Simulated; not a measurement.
# InP: stackings

Aim: for InP, find how other stackings of the layers compare in energy and gap; the parent structure is relaxed first.

Method: DFT r2SCAN, scalar-relativistic, plane waves, PAW.

1 further run of the same task is left out (it didn't finish).

## (1) The structure to begin with

Symmetry: P6_3mc, No. 186, hexagonal system. The conventional cell has a = 4.144 Å, b = 4.144 Å, c = 6.768 Å, α = 90.00°, β = 90.00°, γ = 120.00°. In (site symmetry 3m) has 4 P at 2.54 Å as nearest neighbours. P (site symmetry 3m) has 4 In at 2.54 Å as nearest neighbours.

Coordinates:

```
CELL_PARAMETERS angstrom
4.14435 0.00000 0.00000
-2.07218 3.58912 0.00000
0.00000 0.00000 6.76770
ATOMIC_POSITIONS crystal
In 0.00000 0.00000 0.00000
P 0.00000 0.00000 0.37500
In 0.33333 0.66667 0.50000
P 0.33333 0.66667 0.87500
```

The cell was made up by rule, so the compound may not exist in this form.

## (2) Probe: one point at the start

The input, input.yaml:

```yaml
crystal:
  lattice:
    - [4.144353, 0.0, 0.0]
    - [-2.072176, 3.589115, 0.0]
    - [0.0, 0.0, 6.7677]
  atoms:
    - { symbol: In, position: [0.0, 0.0, 0.0] }
    - { symbol: P, position: [0.0, 0.0, 0.375] }
    - { symbol: In, position: [0.33333333, 0.66666667, 0.5] }
    - { symbol: P, position: [0.33333333, 0.66666667, 0.875] }
basis:
  ecutwfc: 500
kpoints:
  mp_grid: { grid: [6, 6, 4] }
hamiltonian:
  xc: r2scan
scf:
  occupations: { method: gaussian, width: 0.1 }
output:
  forces: true
  stress: true
  eigenvalues: true
```

On the command line:

```sh
$ dft run input.yaml --threads 1 --pin off --max-ram 2560MiB --backend cpu --events-out ev --progress --plain --runs-dir out
```

Standard output, shortened:

```text
Warning: RAYON_NUM_THREADS=1 ignored (pool sized by the plan → 1); use --threads N
[...]
Pseudopotentials: kind: paw
Pseudopotential: In, paw, valence charge 13, recommended cutoff 500 eV (meta_gga), In.paw
Pseudopotential: P, paw, valence charge 5, recommended cutoff 500 eV (meta_gga), P.paw
Functional definition: r2SCAN
[...]
Crystal: 4 atoms, lattice volume = 100.667 Å³
Basis set: ecut = 500 eV, 2539 PW (Γ), exchange–correlation on 128×128×200 points (64 copies of the dense FFT grid, shifted against one another)
Bands: 22, of which v1, the nominal top of the filled ones, is band 18 counted from 1 (17 counted from 0)
Symmetry: 12 space group operations
[...]
SCF converged after 6 iterations
Free energy (F): -12743.436169 eV
[...]
E sigma→0 (E₀):  -12743.436169 eV
Fermi energy:    7.489317 eV
[...]
--- Forces (eV/Å), atoms counted from 1 ---
  atom   1  In    -0.00000000    -0.00000000    -0.01817107
  atom   2  P     -0.00000000    -0.00000000     0.01815217
  atom   3  In     0.00000000     0.00000000    -0.01817107
  atom   4  P      0.00000000     0.00000000     0.01815217
[...]
--- Stress (GPa, compression-positive) ---
        1.472373       0.000000       0.000000
        0.000000       1.472373      -0.000000
        0.000000      -0.000000       2.109718
  P = ⅓ Tr σ = 1.6848 GPa (16.848 kbar)
--- Band table (eV; the first three rows and the last of 21) ---
[... band rows left out ...]
[...]
```

Run time: 21 s. Hardware: 1 thread of Arm Neoverse N1, shared host; peak memory 0.52 GiB.

Read-out: pressure 1.7 GPa, largest force 0.02 eV/Å, gap on this mesh 1.25 eV. By this gap the next run takes a mesh of 12×12×4 and a smearing of 0.02 eV.

## (3) Relaxing cell and atoms

input.yaml, as its differences from that of step 2:

```diff
@@ -13,3 +13,3 @@
 kpoints:
-  mp_grid: { grid: [6, 6, 4] }
+  mp_grid: { grid: [12, 12, 4] }
 hamiltonian:
@@ -17,3 +17,3 @@
 scf:
-  occupations: { method: gaussian, width: 0.1 }
+  occupations: { method: gaussian, width: 0.02 }
 output:
@@ -22 +22,6 @@
   eigenvalues: true
+relax:
+  adjacent_minimum: "off"
+  f_tol: 0.005
+  max_steps: 80
+  cell: { stress_tol: 0.05 }
```

On the command line:

```sh
$ dft run input.yaml --threads 1 --pin off --max-ram 2560MiB --backend cpu --events-out ev --progress --plain --runs-dir out
```

Standard output:

```text
Warning: RAYON_NUM_THREADS=1 ignored (pool sized by the plan → 1); use --threads N
Engine: dft, aarch64-unknown-linux-gnu
[... 4 set-up lines as earlier in the session ...]
  parameter k0 = 0.174
  parameter k1 = 0.065
  parameter a1 = 4.9479
  exchange = r2scan_x(k0 = k0, k1 = k1, a1 = a1)
  correlation = r2scan_c
Crystal: 4 atoms, lattice volume = 100.667 Å³
Basis set: ecut = 500 eV, 2539 PW (Γ), exchange–correlation on 128×128×200 points (64 copies of the dense FFT grid, shifted against one another)
Bands: 22, of which v1, the nominal top of the filled ones, is band 18 counted from 1 (17 counted from 0)
[... 1 set-up line as earlier in the session ...]
Space group: P63mc (ITA 186), of the structure as read, at distance tolerance 4.7e-5 Å
k-points: 57 of 576 (time reversal used)
Non-local potential: In, projectors of the file, l = 0: 2, l = 1: 2, l = 2: 2, l = 3: 2
Non-local potential: P, projectors of the file, l = 0: 2, l = 1: 2, l = 2: 2
PAW form: soft (Blöchl's): semilocal exchange-correlation on the pseudo side does not see the compensation charge
PAW frozen core: In, regenerated for the run's functional (the file was generated under x = pbe(κ = 0.804, μ = 0.2195149727645171), c = pbe(β = 0.06672455060314922))
PAW frozen core: P, regenerated for the run's functional (the file was generated under x = pbe(κ = 0.804, μ = 0.2195149727645171), c = pbe(β = 0.06672455060314922))
PAW one-centre angular grid: In, 590 points (default); XC on 289 of its mesh's 2783 points in the sphere
PAW one-centre angular grid: P, 302 points (default); XC on 160 Gauss nodes
Initial density: superposition of atomic densities (neutral atoms: chi_scale 0, normalization atom), corrected by the library's trained network
Initial wavefunctions: pseudopotential atomic-orbital guess
Functional: x = r2scan, c = r2scan; τ floored in thin density (d = 2e-4 eV/Å³)
SCF iter   1: F=—  HF=-12743.430903 eV  |F-HF|=—  |Δ(HF+E_count)|=         —  Δρ=6.80e-3  dr2=3.53e-2  dr2_τ=2.27e-2  ethr=1.77e-3  ⟨swp⟩=7.5  Hψ=7085  notcnv=0
preconditioner: auto → Resta (q_TF=auto, 2.299 Å⁻¹)  ε∞=3.5  [insulator: Δε(μ)=1.196 eV  Ē_g=14.076 eV  σ=0.020 eV  W_gap=1.00  n_scr=22 (ndim 8)  ℏωp=22.2 eV  f_vac=0.031  D(μ)=0.00/eV (n_scr^D=0)  ε∞_Penn≈3.5]
SCF iter   2: F=—  HF=-12743.445969 eV  |F-HF|=—  |Δ(HF+E_count)|=   1.51e-2  Δρ=2.53e-3  dr2=3.90e-3  dr2_τ=1.99e-4  ethr=9.82e-5  ⟨swp⟩=3.2  Hψ=3210  notcnv=0
SCF iter   3: F=—  HF=-12743.446233 eV  |F-HF|=—  |Δ(HF+E_count)|=   2.63e-4  Δρ=8.90e-4  dr2=6.03e-4  dr2_τ=1.57e-5  ethr=1.08e-5  ⟨swp⟩=2.8  Hψ=2361  notcnv=0
SCF iter   4: F=—  HF=-12743.446379 eV  |F-HF|=—  |Δ(HF+E_count)|=   1.47e-4  Δρ=1.02e-4  dr2=1.65e-5  dr2_τ=4.79e-7  ethr=1.67e-6  ⟨swp⟩=2.1  Hψ=1743  notcnv=0
SCF iter   5: F=—  HF=-12743.446383 eV  |F-HF|=—  |Δ(HF+E_count)|=   3.51e-6  Δρ=2.15e-5  dr2=4.45e-7  dr2_τ=1.80e-8  ethr=4.58e-8  ⟨swp⟩=2.0  Hψ=2230  notcnv=0
SCF iter   6: F=-12743.446383 eV  HF=-12743.446383 eV  |F-HF|=3.38e-9  |Δ(HF+E_count)|=   1.30e-8  Δρ=4.49e-6  dr2=2.80e-8  dr2_τ=2.04e-9  ethr=2.78e-10  ⟨swp⟩=7.5  Hψ=6398  notcnv=0
SCF 1 converged in 6 iterations: F = -12743.446383 eV  dr2 = 2.80e-8
relax step   1: F+E_penalty+E_count = -12743.44638281 eV  Δ(F+E_penalty+E_count) = +0.000e0 eV  max|allowed force component| = 2.055e-2 eV/Å  Δτ_max = 0.0000 Å  P = +1.681 GPa  Ω = 100.667 Å³  (6 SCF iters, dr2 threshold 1.00e-7 eV, accepted)
Crystal: 4 atoms, lattice volume = 103.686 Å³
Basis set: ecut = 500 eV, 2671 PW (Γ), exchange–correlation on 128×128×200 points (64 copies of the dense FFT grid, shifted against one another)
Initial density: handed on by an earlier stage of this run
Initial wavefunctions: those handed on with the density
iter 1 solved again at ethr=4.70e-6 eV; its pass at ethr=3.10e-3 eV (dr2=1.69e-3 eV) is discarded
SCF iter   1: F=—  HF=-12743.429379 eV  |F-HF|=—  |Δ(HF+E_count)|=         —  Δρ=1.02e-3  dr2=1.61e-3  dr2_τ=1.06e-2  ethr=4.70e-6  ⟨swp⟩=2.8  Hψ=9244  notcnv=0
preconditioner: auto → Resta (q_TF=auto, 2.287 Å⁻¹)  ε∞=3.5  [insulator: Δε(μ)=1.080 eV  Ē_g=13.877 eV  σ=0.020 eV  W_gap=1.00  n_scr=22 (ndim 8)  ℏωp=21.9 eV  f_vac=0.033  D(μ)=0.00/eV (n_scr^D=0)  ε∞_Penn≈3.5]
SCF iter   2: F=—  HF=-12743.458239 eV  |F-HF|=—  |Δ(HF+E_count)|=   2.89e-2  Δρ=9.97e-4  dr2=1.81e-3  dr2_τ=1.24e-5  ethr=4.47e-6  ⟨swp⟩=3.0  Hψ=2745  notcnv=0
SCF iter   3: F=—  HF=-12743.457896 eV  |F-HF|=—  |Δ(HF+E_count)|=   3.43e-4  Δρ=4.05e-4  dr2=2.51e-4  dr2_τ=3.74e-6  ethr=4.47e-6  ⟨swp⟩=2.0  Hψ=1607  notcnv=0
SCF iter   4: F=—  HF=-12743.457914 eV  |F-HF|=—  |Δ(HF+E_count)|=   1.77e-5  Δρ=9.14e-5  dr2=8.10e-6  dr2_τ=2.06e-7  ethr=6.97e-7  ⟨swp⟩=2.1  Hψ=1748  notcnv=0
SCF iter   5: F=—  HF=-12743.457917 eV  |F-HF|=—  |Δ(HF+E_count)|=   3.66e-6  Δρ=5.02e-5  dr2=4.73e-6  dr2_τ=5.19e-8  ethr=2.25e-8  ⟨swp⟩=2.0  Hψ=2263  notcnv=0
SCF iter   6: F=—  HF=-12743.457917 eV  |F-HF|=—  |Δ(HF+E_count)|=   5.09e-7  Δρ=3.71e-5  dr2=1.86e-6  dr2_τ=1.69e-8  ethr=1.31e-8  ⟨swp⟩=2.1  Hψ=2228  notcnv=0
SCF iter   7: F=—  HF=-12743.457917 eV  |F-HF|=—  |Δ(HF+E_count)|=   1.57e-7  Δρ=1.68e-5  dr2=4.38e-7  dr2_τ=4.39e-9  ethr=5.16e-9  ⟨swp⟩=1.0  Hψ=1261  notcnv=0
SCF iter   8: F=-12743.457916 eV  HF=-12743.457917 eV  |F-HF|=3.09e-8  |Δ(HF+E_count)|=   5.22e-8  Δρ=6.91e-6  dr2=7.24e-8  dr2_τ=8.17e-10  ethr=1.11e-9  ⟨swp⟩=6.0  Hψ=5193  notcnv=0
SCF 2 converged in 8 iterations: F = -12743.457916 eV  dr2 = 7.24e-8
relax step   2: F+E_penalty+E_count = -12743.45791647 eV  Δ(F+E_penalty+E_count) = -1.153e-2 eV  max|allowed force component| = 1.435e-2 eV/Å  Δτ_max = 0.0042 Å  P = -0.426 GPa  Ω = 103.686 Å³  energy of the carried Pulay correction = -2.849e-4 eV  (8 SCF iters, dr2 threshold 4.00e-7 eV, accepted)
Crystal: 4 atoms, lattice volume = 103.081 Å³
Basis set: ecut = 500 eV, 2623 PW (Γ), exchange–correlation on 128×128×200 points (64 copies of the dense FFT grid, shifted against one another)
iter 1 solved again at ethr=2.75e-7 eV; its pass at ethr=3.10e-3 eV (dr2=9.89e-5 eV) is discarded
SCF iter   1: F=—  HF=-12743.457430 eV  |F-HF|=—  |Δ(HF+E_count)|=         —  Δρ=3.26e-4  dr2=1.10e-4  dr2_τ=7.98e-4  ethr=2.75e-7  ⟨swp⟩=3.7  Hψ=8969  notcnv=0
preconditioner: auto → Resta (q_TF=auto, 2.290 Å⁻¹)  ε∞=3.5  [insulator: Δε(μ)=1.090 eV  Ē_g=13.899 eV  σ=0.020 eV  W_gap=1.00  n_scr=22 (ndim 8)  ℏωp=21.9 eV  f_vac=0.029  D(μ)=0.00/eV (n_scr^D=0)  ε∞_Penn≈3.5]
SCF iter   2: F=—  HF=-12743.459065 eV  |F-HF|=—  |Δ(HF+E_count)|=   1.63e-3  Δρ=2.37e-4  dr2=8.72e-5  dr2_τ=8.05e-7  ethr=2.75e-7  ⟨swp⟩=2.4  Hψ=2517  notcnv=0
SCF iter   3: F=—  HF=-12743.459054 eV  |F-HF|=—  |Δ(HF+E_count)|=   1.15e-5  Δρ=9.16e-5  dr2=1.11e-5  dr2_τ=2.91e-7  ethr=2.42e-7  ⟨swp⟩=2.0  Hψ=1614  notcnv=0
SCF iter   4: F=—  HF=-12743.459056 eV  |F-HF|=—  |Δ(HF+E_count)|=   1.97e-6  Δρ=2.08e-5  dr2=5.41e-7  dr2_τ=2.34e-8  ethr=3.09e-8  ⟨swp⟩=2.5  Hψ=2031  notcnv=0
SCF iter   5: F=-12743.459056 eV  HF=-12743.459056 eV  |F-HF|=4.27e-8  |Δ(HF+E_count)|=   2.38e-7  Δρ=7.24e-6  dr2=9.00e-8  dr2_τ=1.60e-9  ethr=1.11e-9  ⟨swp⟩=7.0  Hψ=6216  notcnv=0
SCF 3 converged in 5 iterations: F = -12743.459056 eV  dr2 = 9.00e-8
relax step   3: F+E_penalty+E_count = -12743.45905575 eV  Δ(F+E_penalty+E_count) = -1.139e-3 eV  max|allowed force component| = 2.530e-4 eV/Å  Δτ_max = 0.0027 Å  P = -0.027 GPa  Ω = 103.081 Å³  energy of the carried Pulay correction = -2.285e-4 eV  (5 SCF iters, dr2 threshold 4.00e-7 eV, accepted)
Initial wavefunctions: pseudopotential atomic-orbital guess (no wavefunctions were taken with the density)
iter 1 solved again at ethr=2.04e-7 eV; its pass at ethr=3.10e-3 eV (dr2=7.33e-5 eV) is discarded
SCF iter   1: F=—  HF=-12743.459295 eV  |F-HF|=—  |Δ(HF+E_count)|=         —  Δρ=1.84e-5  dr2=1.17e-7  dr2_τ=2.37e-7  ethr=2.04e-7  ⟨swp⟩=4.0  Hψ=10947  notcnv=0
preconditioner: auto → Resta (q_TF=auto, 2.290 Å⁻¹)  ε∞=3.5  [insulator: Δε(μ)=1.097 eV  Ē_g=13.899 eV  σ=0.020 eV  W_gap=1.00  n_scr=22 (ndim 8)  ℏωp=21.9 eV  f_vac=0.029  D(μ)=0.00/eV (n_scr^D=0)  ε∞_Penn≈3.5]
SCF iter   2: F=—  HF=-12743.459296 eV  |F-HF|=—  |Δ(HF+E_count)|=   6.49e-7  Δρ=9.97e-6  dr2=3.28e-8  dr2_τ=1.00e-8  ethr=3.26e-10  ⟨swp⟩=3.0  Hψ=2481  notcnv=0
SCF iter   3: F=—  HF=-12743.459296 eV  |F-HF|=—  |Δ(HF+E_count)|=   9.36e-8  Δρ=1.14e-6  dr2=1.61e-9  dr2_τ=1.64e-10  ethr=9.12e-11  ⟨swp⟩=3.0  Hψ=2480  notcnv=0
SCF iter   4: F=—  HF=-12743.459296 eV  |F-HF|=—  |Δ(HF+E_count)|=  1.67e-10  Δρ=3.79e-7  dr2=2.04e-10  dr2_τ=5.75e-12  ethr=4.46e-12  ⟨swp⟩=2.0  Hψ=2280  notcnv=0
SCF iter   5: F=-12743.459296 eV  HF=-12743.459296 eV  |F-HF|=1.82e-11  |Δ(HF+E_count)|=  1.36e-10  Δρ=1.17e-7  dr2=1.54e-11  dr2_τ=2.09e-12  ethr=1.00e-12  ⟨swp⟩=6.1  Hψ=5657  notcnv=0
SCF 4 converged in 5 iterations: F = -12743.459296 eV  dr2 = 1.54e-11
relax step   4: F+E_penalty+E_count = -12743.45929592 eV  Δ(F+E_penalty+E_count) = -2.402e-4 eV  max|allowed force component| = 2.671e-4 eV/Å  Δτ_max = 0.0000 Å  P = -0.025 GPa  Ω = 103.081 Å³  stress off target by 3.88e-2 GPa  SCF on the basis re-selected at this cell (its energy is not comparable with the rows above)  (5 SCF iters)
basis re-selected at this cell: Δ(F+E_penalty+E_count) = -2.402e-4 eV, ΔP = +0.002 GPa vs the last step (what re-selecting the basis moved, of the pressure what is left beyond the Pulay correction that the steps carried, after the strain that the cell walked since its last selection, with what the two solves' SCF thresholds leave and, on support functions, any second-order correction that the steps lacked; it is no measure of the basis error at this ecutwfc). This SCF's stress stands 3.88e-2 GPa from its target on what of the cell is left free (relax.cell.stress_tol is 5.00e-2 GPa) and its largest allowed force component is 2.67e-4 eV/Å (relax.f_tol is 5.00e-3 eV/Å): within both
SCF converged after 5 iterations
Free energy (F): -12743.459296 eV
Harris-Foulkes:  -12743.459296 eV  (|F-HF|=1.82e-11)
Internal energy: -12743.459296 eV  (E = F + TS)
E sigma→0 (E₀):  -12743.459296 eV
Fermi energy:    7.113075 eV
--- Per-component energies (eV) ---
  E_band       = -132.112073
  E_kinetic    = 625.380906
  E_local      = -2832.838365  (includes V_loc(G=0)·N_el)
  E_nonlocal   = 803.068588
  E_hartree    = 1119.295026
  E_xc         = -517.497678
  E_vxc        = -341.757316  (∫ρ·V_xc dr)
  E_paw        = -9522.849422  (= ΣΔE_a)
  E_vpaw       = -644.962553  (= ΣTr[D̂ρ^β])
  E_aug_tail   = 0.000017  (compensation charges beyond the density's cutoff)
  E_vtau       = 20.406584  (kinetic-family band-sum trace: ∫τ·v_τ [+ j·A + Jᵃ·Aᵃ] dr)
  E_ewald      = -2419.767775
  E_core_change = 1.749407  (= ΣΔE_core)
  E_smearing   = -0.000000  (= −TS)
  E_closure    = 0.000000  (closes the sum)
  Σ components = -12743.459296   (vs F -12743.459296, Δ=0.00e0)
--- Forces (eV/Å), atoms counted from 1 ---
  atom   1  In     0.00000000     0.00000000    -0.00026715
  atom   2  P      0.00000000     0.00000000     0.00026711
  atom   3  In     0.00000000    -0.00000000    -0.00026715
  atom   4  P      0.00000000    -0.00000000     0.00026711
  max |Σ_I F_I| component: 6.33e-8 eV/Å
--- Stress (GPa, compression-positive) ---
       -0.038806      -0.000000       0.000000
        0.000000      -0.038806       0.000000
        0.000000       0.000000       0.002436
  P = ⅓ Tr σ = -0.0251 GPa (-0.251 kbar)
--- Band table (eV; the first three rows and the last of 57) ---
  k-point 0: bands = ["-8.2637", "-8.1418", "-8.1352", "-8.1352", "-8.1119", "-8.1119", "-8.0018", "-8.0018", "-7.9694", "-7.9694", "-5.3221", "-3.5935", "0.7608", "5.5270", "5.5270", "6.4580", "6.5644", "6.5644", "7.6615", "8.1120", "10.8450", "10.8450"]
  k-point 1: bands = ["-8.2465", "-8.1604", "-8.1325", "-8.1325", "-8.1160", "-8.1160", "-7.9964", "-7.9964", "-7.9735", "-7.9735", "-5.1424", "-3.9702", "1.4604", "4.9784", "5.6564", "5.6564", "6.3839", "6.3839", "8.2774", "8.6952", "11.0035", "11.0035"]
  k-point 2: bands = ["-8.2041", "-8.2041", "-8.1249", "-8.1249", "-8.1249", "-8.1249", "-7.9844", "-7.9844", "-7.9844", "-7.9844", "-4.6398", "-4.6398", "3.0611", "3.0611", "5.9954", "5.9954", "5.9954", "5.9954", "8.7030", "8.7030", "11.4516", "11.4516"]
  k-point 56: bands = ["-8.2880", "-8.2880", "-8.0788", "-8.0788", "-8.0734", "-8.0734", "-7.9902", "-7.9902", "-7.9872", "-7.9872", "-3.0692", "-3.0692", "0.8465", "0.8465", "3.2966", "3.2966", "5.0879", "5.0879", "9.4272", "9.4272", "11.5156", "11.5156"]
--- Relaxed structure (3 steps of the walk, 3 accepted, 1 SCFs on fresh bases) ---
  F+E_penalty+E_count = -12743.45929592 eV   max|allowed force component| = 2.671e-4 eV/Å   (the final SCF, on the basis selected at the relaxed cell)
  cell:  # Å, volume = 103.0810 Å³
    - [4.170217262008554, -2.904767103383908e-7, 3.1389474005528627e-18]
    - [-2.085108379444066, 3.6115142334381485, -1.5417094739299519e-18]
    - [5.12587954727467e-18, 5.235236923089599e-20, 6.8443274338126665]
  atoms:
    - { symbol: In, position: [3.2400994133301875e-17, -2.3129646413721624e-17, 0.00021499452939936523] }
    - { symbol: P, position: [3.236201591222579e-17, -2.312964641685667e-17, 0.3747850054706007] }
    - { symbol: In, position: [0.3333333333333333, 0.6666666666666666, 0.5002149945293994] }
    - { symbol: P, position: [0.3333333333333333, 0.6666666666666666, 0.8747850054706007] }
```

Run time: 4.1 min. Hardware: 1 thread of Arm Neoverse N1, shared host; peak memory 0.61 GiB.

Step by step:

```csv
step,E - E(step 1) (eV/cell),largest force component (eV/Å),pressure (GPa),volume (Å³)
1,0.0000,0.0206,1.68,100.67
2,-0.0115,0.0144,-0.43,103.69
3,-0.0127,0.0003,-0.03,103.08
4,-0.0129,0.0003,-0.03,103.08
```

Step 1 is the start. Step 4 repeats the geometry before it on a plane-wave basis chosen anew for that cell, so its energy need not be comparable with the rows above.

|  | before | after | change |
| --- | --- | --- | --- |
| a (Å) | 4.144 | 4.170 | +0.6 % |
| b (Å) | 4.144 | 4.170 | +0.6 % |
| c (Å) | 6.768 | 6.844 | +1.1 % |
| volume (Å³/atom) | 25.17 | 25.77 | +2.4 % |
| shortest distance (Å) | 2.538 | 2.556 | +0.7 % |
| space group (0.01 Å) | P6_3mc | P6_3mc | same |

The run keeps the 12 symmetry operations of the start, so it could not have lowered the symmetry.

## (4) Variant: mp_grid.grid [15, 15, 5], occupations.method fermi_dirac, occupations.width 0.1

The input, input.yaml:

```yaml
crystal:
  lattice:
    - [4.170217262, -2.905e-07, 0.0]
    - [-2.0851083794, 3.6115142334, 0.0]
    - [0.0, 0.0, 6.8443274338]
  atoms:
    - { symbol: In, position: [0.0, 0.0, 0.0002149945] }
    - { symbol: P, position: [0.0, 0.0, 0.3747850055] }
    - { symbol: In, position: [0.3333333333, 0.6666666667, 0.5002149945] }
    - { symbol: P, position: [0.3333333333, 0.6666666667, 0.8747850055] }
basis:
  ecutwfc: 500
kpoints:
  mp_grid: { grid: [15, 15, 5] }
hamiltonian:
  xc: r2scan
scf:
  occupations: { method: fermi_dirac, width: 0.1 }
output:
  forces: true
  eigenvalues: true
  stress: true
```

On the command line:

```sh
$ dft run input.yaml --threads 1 --pin off --max-ram 2560MiB --backend cpu --events-out ev --progress --plain --runs-dir out
```

Standard output, shortened:

```text
Warning: RAYON_NUM_THREADS=1 ignored (pool sized by the plan → 1); use --threads N
[...]
[... 4 set-up lines as earlier in the session ...]
[...]
Crystal: 4 atoms, lattice volume = 103.081 Å³
[...]
  atom   1  In     0.00000000     0.00000000    -0.00077309
  atom   2  P     -0.00000000     0.00000000     0.00075864
  atom   3  In     0.00000000    -0.00000000    -0.00077309
  atom   4  P      0.00000000    -0.00000000     0.00075864
[...]
--- Stress (GPa, compression-positive) ---
       -0.040028       0.000000      -0.000000
       -0.000000      -0.040028       0.000000
       -0.000000       0.000000       0.013698
  P = ⅓ Tr σ = -0.0221 GPa (-0.221 kbar)
--- Band table (eV; the first three rows and the last of 81) ---
[... band rows left out ...]
[...]
```

Wall time 75 s (1 thread of Arm Neoverse N1, shared host); peak memory 0.59 GiB.

| run | ending | energy change | pressure (GPa) | gap (eV) | force (eV/Å) | cycles | time |
| --- | --- | --- | --- | --- | --- | --- | --- |
| step 3 | converged | 0 | 0.0 | 1.10 | 0.00 | - | 4.1 min |
| variant | converged | 0.0 meV/atom (σ→0) | 0.0 | 1.10 | 0.00 | 6 | 75 s |

Changing the k-point mesh and smearing leaves the energy as it was (0.0 meV/atom).

## (5) Building the stacking ABC (kkk)

Close-packed layers are stacked in the order given (tetrahedral net, a letter for each double layer) and fully relaxed; h and k in a name mark layers with hexagonal and cubic surroundings. Energies count from the base stacking, -3185.8648 eV an atom.

The cell holds 3 In, 3 P: a = 4.170 Å, b = 4.170 Å, c = 10.266 Å, α = 90.00°, β = 90.00°, γ = 120.00°.

(Part 1 of 3 ends here.)
